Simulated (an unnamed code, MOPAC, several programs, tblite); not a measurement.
Energy against volume for TlLaO2 as one 8-atom ordering (I4_1/amd) on the rocksalt lattice (no longer in that coordination), at fixed shape and fractional coordinates, computed by several methods (PBE and r2SCAN, where shown, with plane waves in the unnamed code); the cell shown is that of r2SCAN. With free coordinates or axes held, a curve is too stiff, and on another method's shape its minimum isn't the method's own volume. The symmetry is I4_1/amd (No. 141, tetragonal); conventional cell a = 5.085 Å, c = 11.754 Å, 18.99 Å³ an atom. Around Tl lie 4 O at 2.60 Å; around O lie 3 La at 2.38–2.60 Å and 2 Tl at 2.60 Å; around La lie 6 O at 2.38–2.60 Å. (Calculated; spin-unpolarised; the phase may be known or hypothetical.) Energies count from each curve's lowest point; fits are third-order Birch-Murnaghan.

Space group I4_1/amd:1 (No. 141). a = 5.085 Å, b = 5.085 Å, c = 11.754 Å, α = 90.00°, β = 90.00°, γ = 90.00°

| atom | site | symmetry | x | y | z |
| --- | --- | --- | --- | --- | --- |
| Tl | 4a | -4m2 | 0.0000 | 0.5000 | 0.2500 |
| O | 8e | 2mm. | 0.5000 | 0.0000 | 0.4527 |
| La | 4b | -4m2 | 0.5000 | 0.0000 | 0.2500 |

GFN1-xTB (tblite), on the shape of the cell shown, as a cluster of 64 atoms at the zone centre:
```tsv
V (Å³/atom)	E (meV/atom)
16.713	98.49
17.853	49.58
18.993	17.83
20.132	1.80
21.272	0.00
```
This method gives a far smaller gap than DFT in a full basis, or none.
The fit gives a pressure derivative B′ of 1.5, outside the usual 2 to 7: a trait of the method or a rough curve, so no modulus is quoted.

light PBE (260 eV, its own mesh), on the shape of the cell shown:
```csv
V (Å³/atom),E (meV/atom)
17.473,78.94
18.233,22.81
18.993,3.09
19.752,0.00
20.512,5.60
21.272,26.97
```
The points scatter about a smooth fit, as a low cutoff and a light mesh can make them, so no fit is quoted.

PBE, on the shape of its own relaxed cell:
```tsv
V (Å³/atom)	E (meV/atom)
18.233	20.80
18.814	4.87
19.396	0.00
19.978	4.52
20.560	17.01
```
V₀ = 19.39 Å³ an atom and B₀ = 86 GPa.

r2SCAN, on the shape of its own relaxed cell:
```tsv
V (Å³/atom)	E (meV/atom)
17.853	22.78
18.423	5.41
18.993	0.00
19.562	4.79
20.132	18.27
```
V₀ = 18.99 Å³ an atom and B₀ = 95 GPa.

PM7 (MOPAC), on the shape of the cell shown, as a cluster of 64 atoms at the zone centre:

| V (Å³/atom) | E (meV/atom) |
| --- | --- |
| 16.713 | 0.00 |
| 17.853 | 165.75 |
| 18.993 | 329.25 |
| 20.132 | 507.16 |
| 21.272 | 680.90 |

The lowest point is an end point, so the minimum isn't bracketed.

Spin-orbit coupling is left out; in compounds of Pb, Bi, Tl or Hg it can lower a gap by up to about 1 eV, split its edges or invert the bands.

Wall times, where recorded: PBE single point in the unnamed code (11 runs, 8 atoms), 1.6 to 6.3 s each on 2 threads; r2SCAN single point in the unnamed code (5 runs, 8 atoms), 15 to 17 s each on 2 threads. They ran on Arm Neoverse V2. The times give a sense of scale. The hosts were shared, so the times are rough. The unnamed code was a development build.
